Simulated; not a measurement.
**Zn2In2Cl5: properties of a relaxed candidate**

Aim: for this structure of Zn2In2Cl5, compute bands, density of states and charges and repeat the electronic structure at other levels of theory.

Method: DFT PBE, scalar-relativistic, plane waves, PAW, unless a step names another level.

**1. The structure to begin with**

It takes space group Cmmm (No. 65, orthorhombic). The conventional cell has a = 7.025 Å, b = 12.174 Å, c = 12.390 Å, α = 90.00°, β = 90.00°, γ = 90.00°. Around Zn (site symmetry 2mm) lie 5 Cl at 2.29 to 2.74 Å and 1 Zn at 2.45 Å. Around In (site symmetry mm2) lie 2 Cl at 2.68 Å. Cl (site symmetry m) has 1 In at 2.68 Å and 2 Zn at 2.74 Å in its first shell of neighbours. Around Cl (site symmetry mmm) lie 2 Zn at 2.29 Å.

Structure file:

```
CELL_PARAMETERS angstrom
3.51262 -6.08698 0.00000
3.51262 6.08698 0.00000
0.00000 0.00000 12.38990
ATOMIC_POSITIONS crystal
Zn 0.17444 0.17444 0.00000
Zn 0.82556 0.82556 0.00000
In 0.00000 0.00000 0.69382
In 0.00000 0.00000 0.30618
Cl 0.14145 0.85855 0.14026
Cl 0.85855 0.14145 0.14026
Cl 0.85855 0.14145 0.85974
Cl 0.14145 0.85855 0.85974
Cl 0.50000 0.50000 0.00000
```

It is the end of an earlier relaxation with the same method, from a generated guess; it needn't be the stable form of this composition. At a tolerance of 0.05 Å it has space group Cmmm (No. 65); it has 58.87 Å³/atom, an uncorrected energy of -0.63 eV/atom over the elements.

**2. Bands, states and charges**

Contents of input.yaml:

```yaml
crystal:
  lattice:
    - [3.5126212367, -6.0869792401, 0.0]
    - [3.5126212367, 6.0869792401, 0.0]
    - [0.0, 0.0, 12.3898959135]
  atoms:
    - { symbol: Zn, position: [0.1744435816, 0.1744435816, 0.0] }
    - { symbol: Zn, position: [0.8255564184, 0.8255564184, 0.0] }
    - { symbol: In, position: [0.0, 0.0, 0.6938234354] }
    - { symbol: In, position: [0.0, 0.0, 0.3061765646] }
    - { symbol: Cl, position: [0.1414465543, 0.8585534457, 0.1402560842] }
    - { symbol: Cl, position: [0.8585534457, 0.1414465543, 0.1402560842] }
    - { symbol: Cl, position: [0.8585534457, 0.1414465543, 0.8597439158] }
    - { symbol: Cl, position: [0.1414465543, 0.8585534457, 0.8597439158] }
    - { symbol: Cl, position: [0.5, 0.5, 0.0] }
basis:
  ecutwfc: 420
kpoints:
  mp_grid: { grid: [6, 6, 4] }
  band_path:
    path:
      - [[0.0, 0.0, 0.0], [-0.5, 0.5, 0.0], [-0.33325283, 0.66674717, 0.0]]
      - [[0.33325283, 0.33325283, 0.0], [0.0, 0.0, 0.0], [0.0, 0.0, 0.5], [0.33325283, 0.33325283, 0.5]]
      - [[-0.33325283, 0.66674717, 0.5], [-0.5, 0.5, 0.5], [-0.5, 0.5, 0.0]]
      - [[0.0, 0.0, 0.0], [0.0, 0.5, 0.0], [0.0, 0.5, 0.5], [0.0, 0.0, 0.5], [-0.5, 0.5, 0.5]]
    npoints: 14
hamiltonian:
  xc: pbe
scf:
  occupations: { method: gaussian, width: 0.1 }
  n_extra_bands: 22
output:
  forces: true
  stress: true
  eigenvalues: true
  populations: true
  dos: { projected: true, de: 0.02, nscf_kmesh: { grid: [8, 8, 5] } }
  bader: true
  write_density: true
  write_potential: true
  elf: true
  volumetric_format: npy
```

Command:

```sh
$ dft run input.yaml --threads 1 --pin off --max-ram 2560MiB --backend cpu --events-out ev --progress --plain --runs-dir out
```

Log:

```text
Warning: RAYON_NUM_THREADS=1 ignored (pool sized by the plan → 1); use --threads N
scf.n_extra_bands = 22 over 43 filled bands (N_el = 85.0): the run solves 65 bands
Engine: dft, aarch64-unknown-linux-gnu
Pseudopotentials: kind: paw
Pseudopotential: Zn, paw, valence charge 12, recommended cutoff 420 eV (normal), Zn.paw
Pseudopotential: In, paw, valence charge 13, recommended cutoff 420 eV (normal), In.paw
Pseudopotential: Cl, paw, valence charge 7, recommended cutoff 420 eV (normal), Cl.paw
Functional definition: PBE
  parameter kappa = 0.804
  parameter beta = 0.06672455060314922
  exchange = pbe_x(kappa = kappa, mu = beta*pi^2/3)
  correlation = pbe_c(beta = beta)
Crystal: 9 atoms, lattice volume = 529.823 Å³
Basis set: ecut = 420 eV, 10379 PW (Γ), exchange–correlation on 96×96×180 points (8 copies of the dense FFT grid, shifted against one another)
Bands: 65, of which v1, the nominal top of the filled ones, is band 43 counted from 1 (42 counted from 0)
Symmetry: 8 space group operations
Space group: Cmmm (ITA 65), of the structure as read, at distance tolerance 8.1e-5 Å
k-points: 39 of 144
Non-local potential: Zn, projectors of the file, l = 0: 2, l = 1: 2, l = 2: 3, l = 3: 1
Non-local potential: In, projectors of the file, l = 0: 2, l = 1: 2, l = 2: 2, l = 3: 2
Non-local potential: Cl, projectors of the file, l = 0: 2, l = 1: 2, l = 2: 2
PAW form: soft (Blöchl's): semilocal exchange-correlation on the pseudo side does not see the compensation charge
PAW one-centre angular grid: Zn, 590 points (default); XC on 64 Gauss nodes
PAW one-centre angular grid: In, 590 points (default); XC on 64 Gauss nodes
PAW one-centre angular grid: Cl, 110 points (default); XC on 64 Gauss nodes
Initial density: superposition of atomic densities (neutral atoms: chi_scale 0, normalization atom), corrected by the library's trained network
Initial wavefunctions: pseudopotential atomic-orbital guess
Functional: x = pbe(κ = 0.804, μ = 0.2195149727645171), c = pbe(β = 0.06672455060314922)
SCF iter   1: F=—  HF=-23236.671766 eV  |F-HF|=—  |Δ(HF+E_count)|=         —  Δρ=2.46e-3  dr2=1.25e-1  ethr=1.77e-3  ⟨swp⟩=7.5  Hψ=11902  notcnv=0  defer=201
preconditioner: auto → LDOS  [insulator: Δε(μ)=0.138 eV  Ē_g=13.072 eV  σ=0.100 eV  W_gap=0.67  n_scr=66 (ndim 8)  ℏωp=14.9 eV  f_vac=0.489  D(μ)=3.15/eV (n_scr^D=10)  ε∞_Penn≈2.3  β→1.0]
SCF iter   2: F=—  HF=-23236.667091 eV  |F-HF|=—  |Δ(HF+E_count)|=   4.68e-3  Δρ=3.09e-3  dr2=8.22e-2  ethr=1.46e-4  ⟨swp⟩=2.5  Hψ=4706  notcnv=0  defer=605
SCF iter   3: F=—  HF=-23236.646847 eV  |F-HF|=—  |Δ(HF+E_count)|=   2.02e-2  Δρ=9.23e-4  dr2=1.18e-2  ethr=9.67e-5  ⟨swp⟩=2.0  Hψ=3663  notcnv=0  defer=605
SCF iter   4: F=—  HF=-23236.644925 eV  |F-HF|=—  |Δ(HF+E_count)|=   1.92e-3  Δρ=6.88e-4  dr2=4.09e-3  ethr=1.39e-5  ⟨swp⟩=2.4  Hψ=4257  notcnv=0  defer=593
SCF iter   5: F=—  HF=-23236.644066 eV  |F-HF|=—  |Δ(HF+E_count)|=   8.58e-4  Δρ=3.12e-4  dr2=8.40e-4  ethr=4.81e-6  ⟨swp⟩=2.0  Hψ=2978  notcnv=0  defer=593
SCF iter   6: F=—  HF=-23236.643755 eV  |F-HF|=—  |Δ(HF+E_count)|=   3.12e-4  Δρ=1.70e-4  dr2=9.73e-5  ethr=9.88e-7  ⟨swp⟩=2.0  Hψ=2998  notcnv=0  defer=593
SCF iter   7: F=—  HF=-23236.643857 eV  |F-HF|=—  |Δ(HF+E_count)|=   1.02e-4  Δρ=3.23e-5  dr2=5.07e-6  ethr=1.15e-7  ⟨swp⟩=2.0  Hψ=3157  notcnv=0  defer=593
SCF iter   8: F=—  HF=-23236.643862 eV  |F-HF|=—  |Δ(HF+E_count)|=   5.61e-6  Δρ=9.99e-6  dr2=3.75e-7  ethr=5.97e-9  ⟨swp⟩=2.0  Hψ=2619  notcnv=0  defer=593
SCF iter   9: F=-23236.643863 eV  HF=-23236.643863 eV  |F-HF|=2.85e-8  |Δ(HF+E_count)|=   6.74e-7  Δρ=2.40e-6  dr2=3.02e-8  ethr=1.18e-10  ⟨swp⟩=18.6  Hψ=21698  notcnv=0
SCF 1 converged in 9 iterations: F = -23236.643863 eV  dr2 = 3.02e-8
NSCF: frozen V_eff on 158 k-points
NSCF: frozen V_eff on 63 k-points
WARN: The output density's exchange-correlation potential varies sharply where the density is thin. Do not read a vacuum level from v_tot or v_xc, or from such a field of the output density. On a cell that repeats whose density bears no net charge and no dipole along the vacuum's axis use v_es (v_loc + v_h of the components); under efield.dipole_correction with no amplitude use v_es + v_field, which holds any external_charges[].barrier, or the levels of the report's work_function block, which leave it out; under a non-zero efield.amplitude the vacuum is tilted and has no level; on a cell that repeats and bears such a dipole with no correction it is tilted too, and efield.dipole_correction with no amplitude gives each side of its ramp a level where efield: is served; in a cell that repeats whose density bears a net charge (total_charge, or a fill off its count) it is curved and has none; of a slab under crystal.periodic whose density bears no net charge use v_es, which has a level on each side, short of where the two are joined; of another it falls or rises all the way out and has none; of a slab beside external_charges read slab_vacuum_level instead, which it has where they leave it neutral. The grid or the basis barely resolves most such structure, and the values can differ between equally converged runs; as a rule a tighter scf.convergence.dr2_threshold does not remove it. Where the density itself ripples (under the LDA too) a higher basis.ecutwfc lessens it. The files hold the spikes' plane waves up to the density's cutoff. Files: v_tot_of_output_density and the like, and their columns of v_z.tsv (output.write_potential); v_xc_of_output_density and the like, and their columns of v_comp_z.tsv (output.write_potential_components). Measured: with its Gaussian average of σ = 0.25 Å subtracted twice, the exchange-correlation potential is over 0.1 eV at 16105 of the grid points where the equally averaged density (valence and model cores) is under 1e-3 e/Å³, and 1.51 eV at the most among them, at an averaged density of 5.1e-5 e/Å³. The input density's (outcome.potential() and, of a run that writes arrays, v_tot and v_xc) is over 0.1 eV, so measured, at 16073 points of its own thin density, 1.48 eV at the most. See output.write_potential in the manual, Limitations
SCF converged after 9 iterations
Free energy (F): -23236.643863 eV
Harris-Foulkes:  -23236.643863 eV  (|F-HF|=2.85e-8)
Internal energy: -23236.627042 eV  (E = F + TS)
E sigma→0 (E₀):  -23236.635453 eV
Entropy (-TS):   -0.016821 eV (-1.869 meV/atom)
Fermi energy:    0.338811 eV
--- Per-component energies (eV) ---
  E_band       = -718.142106
  E_kinetic    = 1538.641946
  E_local      = -15342.633078  (includes V_loc(G=0)·N_el)
  E_nonlocal   = 2107.558944
  E_hartree    = 6629.025820
  E_xc         = -1235.565774
  E_vxc        = -904.138799  (∫ρ·V_xc dr)
  E_paw        = -15255.769763  (= ΣΔE_a)
  E_vpaw       = -1375.627529  (= ΣTr[D̂ρ^β])
  E_aug_tail   = -0.000224  (compensation charges beyond the density's cutoff)
  E_ewald      = -1677.884915
  E_smearing   = -0.016821  (= −TS)
  E_closure    = -0.000000  (closes the sum)
  Σ components = -23236.643863   (vs F -23236.643863, Δ=0.00e0)
--- Forces (eV/Å), atoms counted from 1 ---
  atom   1  Zn    -0.00444787     0.00000000     0.00000000
  atom   2  Zn     0.00444787    -0.00000000     0.00000000
  atom   3  In    -0.00000000     0.00000000    -0.00069295
  atom   4  In     0.00000000    -0.00000000     0.00069295
  atom   5  Cl    -0.00000000     0.00188570    -0.00035351
  atom   6  Cl     0.00000000    -0.00188570    -0.00035351
  atom   7  Cl     0.00000000    -0.00188570     0.00035351
  atom   8  Cl    -0.00000000     0.00188570     0.00035351
  atom   9  Cl    -0.00000000    -0.00000000     0.00000000
  max |Σ_I F_I| component: 6.07e-18 eV/Å
--- Stress (GPa, compression-positive) ---
       -0.000196      -0.000000       0.000000
       -0.000000      -0.002060      -0.000000
        0.000000      -0.000000      -0.001859
  P = ⅓ Tr σ = -0.0014 GPa (-0.014 kbar)
--- Band table (eV; the first three rows and the last of 39) ---
  k-point 0: bands = ["-16.0771", "-15.5311", "-15.3719", "-15.3596", "-15.2532", "-14.5959", "-14.5959", "-14.5692", "-14.5568", "-14.5512", "-14.5500", "-14.4531", "-14.4388", "-14.2817", "-14.2326", "-7.7324", "-7.6588", "-7.5713", "-7.5555", "-7.2672", "-7.2528", "-7.2068", "-7.1387", "-7.0724", "-7.0635", "-5.9188", "-5.7948", "-5.4140", "-5.3162", "-4.2452", "-4.0576", "-3.5246", "-3.4533", "-3.4004", "-3.3789", "-3.1816", "-3.1632", "-3.0418", "-2.7743", "-2.5998", "-2.4341", "-1.6050", "0.0776", "1.8756", "2.1789", "2.4795", "2.7075", "3.1268", "3.4736", "3.6430", "3.8180", "4.3162", "4.5048", "4.6780", "4.7719", "5.6643", "5.8618", "5.9822", "6.0871", "6.1084", "6.3952", "6.5965", "6.6855", "6.6902", "6.7244"]
  k-point 1: bands = ["-16.0771", "-15.5310", "-15.3720", "-15.3595", "-15.2533", "-14.5959", "-14.5959", "-14.5692", "-14.5568", "-14.5512", "-14.5500", "-14.4515", "-14.4404", "-14.2812", "-14.2330", "-7.7324", "-7.6588", "-7.5713", "-7.5555", "-7.2671", "-7.2528", "-7.2068", "-7.1387", "-7.0724", "-7.0634", "-5.9138", "-5.7948", "-5.4056", "-5.3339", "-4.2446", "-4.0646", "-3.5242", "-3.4533", "-3.4054", "-3.3792", "-3.1813", "-3.1651", "-3.0418", "-2.7742", "-2.5999", "-2.3182", "-1.7308", "0.0845", "1.8935", "2.1594", "2.6106", "2.7979", "3.1277", "3.3363", "3.5363", "3.6656", "4.4234", "4.6407", "4.6858", "4.7387", "5.5659", "5.7203", "5.9406", "5.9416", "6.3358", "6.4246", "6.7019", "6.7034", "6.7147", "6.9121"]
  k-point 2: bands = ["-16.0771", "-15.5309", "-15.3722", "-15.3595", "-15.2534", "-14.5959", "-14.5959", "-14.5691", "-14.5569", "-14.5512", "-14.5501", "-14.4491", "-14.4427", "-14.2807", "-14.2335", "-7.7324", "-7.6588", "-7.5714", "-7.5555", "-7.2670", "-7.2528", "-7.2068", "-7.1387", "-7.0724", "-7.0634", "-5.9088", "-5.7948", "-5.3886", "-5.3604", "-4.2440", "-4.0714", "-3.5239", "-3.4532", "-3.4098", "-3.3796", "-3.1810", "-3.1669", "-3.0418", "-2.7741", "-2.5999", "-2.0917", "-1.9672", "0.0908", "1.9144", "2.1367", "2.8014", "2.9956", "3.0950", "3.1286", "3.3471", "3.5574", "4.5827", "4.6939", "4.7079", "4.7686", "5.2599", "5.7726", "5.9036", "5.9577", "6.2910", "6.4410", "6.7362", "6.8297", "6.8454", "7.1633"]
  k-point 38: bands = ["-16.0734", "-15.5123", "-15.3806", "-15.3523", "-15.2712", "-14.5959", "-14.5958", "-14.5679", "-14.5555", "-14.5512", "-14.5501", "-14.4476", "-14.4404", "-14.2882", "-14.2418", "-7.7323", "-7.6574", "-7.5660", "-7.5595", "-7.2626", "-7.2532", "-7.2048", "-7.1392", "-7.0724", "-7.0635", "-5.8793", "-5.8300", "-5.3525", "-5.3402", "-4.3440", "-4.0783", "-3.5693", "-3.3984", "-3.3536", "-3.3010", "-3.2110", "-3.2004", "-2.9915", "-2.8187", "-2.7266", "-1.9933", "-1.9346", "0.2566", "1.8243", "2.0493", "2.2670", "2.5413", "3.0592", "3.1040", "3.6123", "4.3042", "4.4979", "4.6134", "5.0122", "5.1640", "5.2916", "5.4401", "5.7476", "5.9280", "6.5053", "6.6272", "6.6311", "6.9295", "7.0569", "7.2498"]
--- Löwdin populations: 9 sites ---
  site symbol       q [e]
     0     Zn     10.9231
     1     Zn     10.9231
     2     In     12.6399
     3     In     12.6399
     4     Cl      7.4544
     5     Cl      7.4544
     6     Cl      7.4544
     7     Cl      7.4544
     8     Cl      7.6127
  spilling = 0.005221 (of n_electrons = 85.000000)
--- Bader charges: 9 sites ---
  site symbol  charge [e]  shift [e]
     0     Zn      0.8695     0.0000
     1     Zn      0.8696     0.0000
     2     In      0.6668     0.0006
     3     In      0.6668     0.0006
     4     Cl     -0.6218     0.0008
     5     Cl     -0.6218     0.0008
     6     Cl     -0.6218     0.0008
     7     Cl     -0.6218     0.0008
     8     Cl     -0.5856     0.0022
  estimated error of the sums over rays = 2.1e-4 e
```

It took 13 min on 1 thread of Arm Neoverse N1, shared host; peak memory 1.9 GiB.

By site:

| atom | Löwdin electrons | Bader charge (e) | Bader volume (Å³) |
| --- | --- | --- | --- |
| Zn1 | 10.92 | +0.87 | 16.4 |
| Zn2 | 10.92 | +0.87 | 16.4 |
| In3 | 12.64 | +0.67 | 41.1 |
| In4 | 12.64 | +0.67 | 41.1 |
| Cl5 | 7.45 | -0.62 | 34.8 |
| Cl6 | 7.45 | -0.62 | 34.8 |
| Cl7 | 7.45 | -0.62 | 34.8 |
| Cl8 | 7.45 | -0.62 | 34.8 |
| Cl9 | 7.61 | -0.59 | 35.1 |

The Löwdin counts miss 0.44 of the 85 electrons, which the atomic orbitals do not span, so they are no charges.

bands.tsv at the labelled points (eV, zero at the Fermi level; the bands nearest the Fermi level):

```tsv
point	band 40	band 41	band 42	band 43	band 44	band 45	band 46	band 47
Γ	-2.94	-2.77	-1.94	-0.26	1.54	1.84	2.14	2.37
Y	-3.06	-2.68	-1.92	-0.09	1.43	1.66	1.78	2.53
C0	-2.99	-2.68	-1.92	0.07	1.08	1.22	1.57	1.82
Σ0	-2.99	-2.68	-1.92	0.07	1.08	1.22	1.57	1.82
Γ	-2.94	-2.77	-1.94	-0.26	1.54	1.84	2.14	2.37
Z	-2.94	-2.43	-2.31	-0.25	1.58	1.80	2.46	2.66
A0	-2.99	-2.34	-2.27	0.08	1.12	1.21	1.52	2.13
E0	-2.99	-2.34	-2.27	0.08	1.12	1.21	1.52	2.13
T	-3.06	-2.33	-2.27	-0.08	1.49	1.71	1.93	2.20
Y	-3.06	-2.68	-1.92	-0.09	1.43	1.66	1.78	2.53
Γ	-2.94	-2.77	-1.94	-0.26	1.54	1.84	2.14	2.37
S	-2.99	-2.69	-1.92	0.45	0.47	1.11	1.52	2.06
R	-2.99	-2.35	-2.28	0.46	0.48	1.13	1.47	2.38
Z	-2.94	-2.43	-2.31	-0.25	1.58	1.80	2.46	2.66
T	-3.06	-2.33	-2.27	-0.08	1.49	1.71	1.93	2.20
```

Counts of states by energy window (eV from the Fermi level), total and by projection:

```
from  to  total  Zn 4s  Zn 3d  In 5s  In 5p  Cl 3p
  -8  -7  17.92   0.02  17.38   0.01   0.01   0.44
  -7  -6   2.52   0.65   0.42   0.15   0.01   1.24
  -6  -5   5.48   0.23   0.19   1.67   0.06   3.10
  -5  -4   6.20   0.07   0.11   0.08   0.18   5.60
  -4  -3  14.50   0.04   0.26   0.03   0.34  13.68
  -3  -2   4.56   0.03   0.03   1.45   0.50   2.52
  -2  -1   0.74   0.00   0.00   0.33   0.08   0.33
  -1   0   0.97   0.51   0.00   0.01   0.01   0.37
   0   1   1.65   0.94   0.00   0.01   0.08   0.48
   1   2   5.18   0.46   0.00   0.00   4.13   0.37
   2   3   6.06   0.45   0.01   0.12   4.23   0.67
   3   4   3.28   0.03   0.00   0.01   1.09   0.18
   4   5   8.92   0.05   0.00   0.01   0.62   0.21
   5   6   9.48   0.07   0.00   0.00   0.08   0.10
```

A further 32 or so states lie below the table's range.

The maps below are laid out on this run's own conventional cell (a, b, c = 7.025, 12.174, 12.390 Å).

Density in a lattice plane of the grid's cell (edges 7.03 and 12.39 Å, at 0.000 of the third edge), which holds Zn and In and Cl.

Values in e/Å³, 12 rows by 6 columns:
```
 0.12  0.26  0.10  0.49  0.10  0.26
 0.10  0.03  0.01  0.01  0.01  0.03
 2.34  0.10  0.00  0.00  0.00  0.10
 8.11  0.20  0.00  0.00  0.00  0.20
 0.16  0.04  0.00  0.00  0.00  0.04
 0.02  0.01  0.00  0.00  0.00  0.01
 0.16  0.04  0.00  0.00  0.00  0.04
 8.11  0.20  0.00  0.00  0.00  0.20
 2.34  0.10  0.00  0.00  0.00  0.10
 0.10  0.03  0.01  0.01  0.01  0.03
 0.12  0.26  0.10  0.49  0.10  0.26
 0.31 44.56  0.48 -0.26  0.48 44.56
```
Columns run along the first of these edges and rows up along the second, over one cell in 6 and 12 even steps from the bottom left corner. Atoms in the plane (fractional): Zn at (0.17, 0.00), Zn at (0.83, 0.00), In at (0.00, 0.69), In at (0.00, 0.31), Cl at (0.50, 0.00).

ELF in the same plane.

Values, 12 rows by 6 columns:
```
0.13 0.16 0.22 0.86 0.22 0.16
0.07 0.03 0.01 0.17 0.01 0.03
0.22 0.21 0.02 0.00 0.02 0.21
0.01 0.32 0.40 0.00 0.40 0.32
0.58 0.75 0.31 0.00 0.31 0.75
0.04 0.02 0.00 0.00 0.00 0.02
0.58 0.75 0.31 0.00 0.31 0.75
0.01 0.32 0.40 0.00 0.40 0.32
0.22 0.21 0.02 0.00 0.02 0.21
0.07 0.03 0.01 0.17 0.01 0.03
0.13 0.16 0.22 0.86 0.22 0.16
0.30 0.00 0.37 0.18 0.37 0.00
```
Columns run along the first of these edges and rows up along the second, over one cell in 6 and 12 even steps from the bottom left corner. Atoms in the plane (fractional): Zn at (0.17, 0.00), Zn at (0.83, 0.00), In at (0.00, 0.69), In at (0.00, 0.31), Cl at (0.50, 0.00).

Both are smooth fields of the valence electrons: close to the nuclei they are not physical.

Maxima of ELF outside the ion cores: 0.90 beside Cl, off the lines to its neighbours, 0.8 Å from Cl; 0.89 in the shell around Cl, 0.8 Å from Cl; 0.78 between the atoms, 2.0 Å from In.

(Continued in part 2 of 2.)
